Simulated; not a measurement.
# ClGaH4N2: molecular dynamics, part 2 of 2

Aim: follow the molecule's vibrations and see whether its bonds hold. The start is relaxed first. Runs: 150 steps of 0.5 fs at constant energy (fourth-order Milne integrator), with velocities drawn for 400 K; 150 steps of 0.5 fs under a Langevin thermostat at 400 K.

RHF/def2-SVP.

**9. What the atoms did**

The trajectory, every 11 steps (energies from step 0):

```
time (fs)  T (K)  potential energy change (meV/atom)
      0.0    350                                 0.0
      5.5    255                                 8.0
     11.0    272                                22.0
     16.5    284                                27.8
     22.0    356                                13.1
     27.5    280                                19.6
     33.0    142                                37.8
     38.5    170                                37.4
     44.0    385                                18.5
     49.5    211                                25.9
     55.0    197                                27.2
     60.5    333                                22.1
     66.0    383                                30.5
     71.5    292                                38.1
     75.0    245                                34.2
```

time (fs), T (K) and a bar:
```
      0.0        350 #####################
      3.5        240 #########
      6.5        229 ########
     10.0        241 #########
     13.0        243 ##########
     16.5        284 ##############
     19.5        354 ######################
     23.0        365 #######################
     26.0        277 #############
     29.5        153 
     32.5        158 
     36.0        321 ##################
     39.0        262 ############
     42.5        366 #######################
     45.5        261 ############
     49.0        231 ########
     52.0        216 #######
     55.5        227 ########
     58.5        308 #################
     62.0        311 #################
     65.0        367 #######################
     68.5        433 ##############################
     71.5        292 ###############
     75.0        245 ##########
```

**10. Positions and forces**

Extended XYZ, with forces in eV/Å:

```xyz
8
time_fs=9.5 T=216 dE=0.1479
Ga   -0.096    0.074    0.024    0.451    0.133    0.435
N     0.022   -0.041    1.852   -0.755   -0.081   -1.619
H    -0.870   -0.115    2.280   -0.169   -0.053    0.866
H     0.783    0.082    2.478    0.201    0.065    0.073
Cl    1.781    0.439   -0.973    0.123   -0.004   -0.223
N    -1.633   -0.030   -0.938    0.920    0.022    1.558
H    -2.474   -0.190   -0.438   -0.650   -0.094   -0.120
H    -1.733   -0.009   -1.913   -0.123    0.013   -0.969
8
time_fs=19.0 T=264 dE=0.1565
Ga   -0.102    0.062    0.009    0.752    0.333   -0.223
N     0.008   -0.012    1.807   -1.308   -0.061    1.098
H    -0.861   -0.029    2.331    0.270   -0.100   -0.423
H     0.716    0.136    2.499    0.521    0.022   -0.660
Cl    1.815    0.458   -0.976   -0.415   -0.114   -0.018
N    -1.669   -0.072   -0.893    1.309    0.252    0.401
H    -2.456   -0.377   -0.391   -1.015   -0.286    0.173
H    -1.796   -0.023   -1.875   -0.114   -0.046   -0.348
8
time_fs=28.0 T=276 dE=0.2054
Ga   -0.103    0.040   -0.009    0.336    0.204   -0.013
N    -0.054    0.012    1.770    1.103    0.218    1.316
H    -0.868   -0.071    2.368    0.807    0.129   -0.177
H     0.839    0.237    2.236   -1.553   -0.393   -0.191
Cl    1.810    0.473   -0.975   -0.457   -0.125   -0.001
N    -1.683   -0.110   -0.837   -1.573   -0.824   -1.106
H    -2.542   -0.593   -0.519    1.471    0.762   -0.160
H    -1.688   -0.093   -1.847   -0.134    0.030    0.332
8
time_fs=37.5 T=183 dE=0.3215
Ga   -0.111    0.046   -0.026    0.263    0.294   -0.175
N    -0.055    0.025    1.742    2.295    0.877    3.775
H    -0.772    0.080    2.464    0.123   -0.198   -1.050
H     0.842    0.290    2.258   -2.036   -0.770   -1.562
Cl    1.796    0.468   -0.975   -0.228   -0.101   -0.105
N    -1.685   -0.076   -0.864   -1.955   -1.262   -0.679
H    -2.503   -0.627   -0.519    1.598    1.071   -0.350
H    -1.700   -0.111   -1.869   -0.059    0.090    0.146
8
time_fs=47.0 T=173 dE=0.2869
Ga   -0.107    0.034   -0.035    1.358    0.483    0.940
N    -0.023   -0.015    1.797    0.976    1.209    0.919
H    -0.852    0.349    2.285    1.125   -0.435   -0.267
H     0.874    0.357    2.227   -2.216   -0.834   -0.812
Cl    1.793    0.477   -0.983   -0.052   -0.127   -0.159
N    -1.647   -0.037   -0.899   -1.923   -0.983    0.307
H    -2.400   -0.478   -0.340    0.805    0.676   -1.171
H    -1.764   -0.188   -1.886   -0.074    0.011    0.244
8
time_fs=56.0 T=252 dE=0.1962
Ga   -0.091    0.047   -0.019    0.054    0.195    0.579
N    -0.044   -0.022    1.808   -0.542    1.238    0.889
H    -0.868    0.442    2.250    1.430   -0.872   -0.439
H     0.818    0.306    2.263   -1.047   -0.395   -0.432
Cl    1.776    0.458   -0.968    0.437   -0.012   -0.394
N    -1.640   -0.002   -0.925   -1.341   -0.791   -0.395
H    -2.454   -0.442   -0.497    0.632    0.441   -0.135
H    -1.753   -0.098   -1.924    0.378    0.195    0.328
8
time_fs=65.5 T=379 dE=0.2525
Ga   -0.080    0.056    0.002   -1.733    0.172   -0.126
N    -0.109   -0.011    1.789   -1.816    0.481    0.972
H    -0.892    0.421    2.300    0.789   -0.720   -0.698
H     0.710    0.192    2.285    1.177    0.114    0.678
Cl    1.765    0.415   -0.932    0.988    0.071   -0.673
N    -1.679    0.062   -0.908    2.691    0.960   -0.808
H    -2.442   -0.428   -0.568   -1.530   -0.905    0.341
H    -1.596    0.088   -1.912   -0.567   -0.173    0.315
8
time_fs=75.0 T=245 dE=0.2740
Ga   -0.083    0.064    0.011   -2.016    0.213    0.451
N    -0.165    0.020    1.821   -1.764   -0.067   -1.151
H    -1.055    0.189    2.283    0.985   -0.185   -0.012
H     0.637    0.047    2.375    0.867    0.119    1.146
Cl    1.770    0.394   -0.904    1.089    0.073   -0.637
N    -1.684    0.127   -0.936    1.418    0.235    0.727
H    -2.414   -0.486   -0.712   -1.026   -0.728    1.002
H    -1.648    0.058   -1.912    0.446    0.339   -1.526
```

On run 2: Against a set 400 K the second half averages 296 K with a spread of 89 K; 29 meV/atom has gone into potential energy, and a thermostat that acts over some 20 fs has not made it up in 75 fs. The bonds all hold.

**11. Summary of results**

What follows sums up all 2 parts.

| quantity | value |
| --- | --- |
| relaxation of the start | 7 moves, 1.081 eV lower |
| run 1: length | 150 steps of 0.5 fs |
| run 1: temperature, first and last step | 400 and 175 K |
| run 1: temperature, second half | mean 202 K, from 99 to 285 K |
| run 1: potential energy, second half | +19 meV/atom from this run's first step |
| run 1: largest change of the total energy | 0.02 meV/atom |
| run 1: bonds formed or broken | 0 |
| run 2: length | 150 steps of 0.5 fs |
| run 2: temperature, first and last step | 350 and 245 K |
| run 2: temperature, second half | mean 296 K, from 122 to 540 K |
| run 2: potential energy, second half | +29 meV/atom from this run's first step |
| run 2: bonds formed or broken | 0 |

What this shows: Mean temperatures of the second halves: 202 K, 296 K. No bond formed or broke in any run. Averages from a run of 75 fs with 8 atoms are rough. The nuclei move classically, without zero-point motion, which matters most for hydrogen.

Time and hardware: 3 timed runs behind this (inputs of 8 atoms) took 22 s to 5.6 min of wall time each, on one thread of Arm Neoverse V1. Launch command: `dft run input.yaml --threads 1 --pin off --max-ram 2048MiB --backend cpu --events-out ev --progress --plain --runs-dir out`. The hosts were shared with other jobs. The program was a development build.
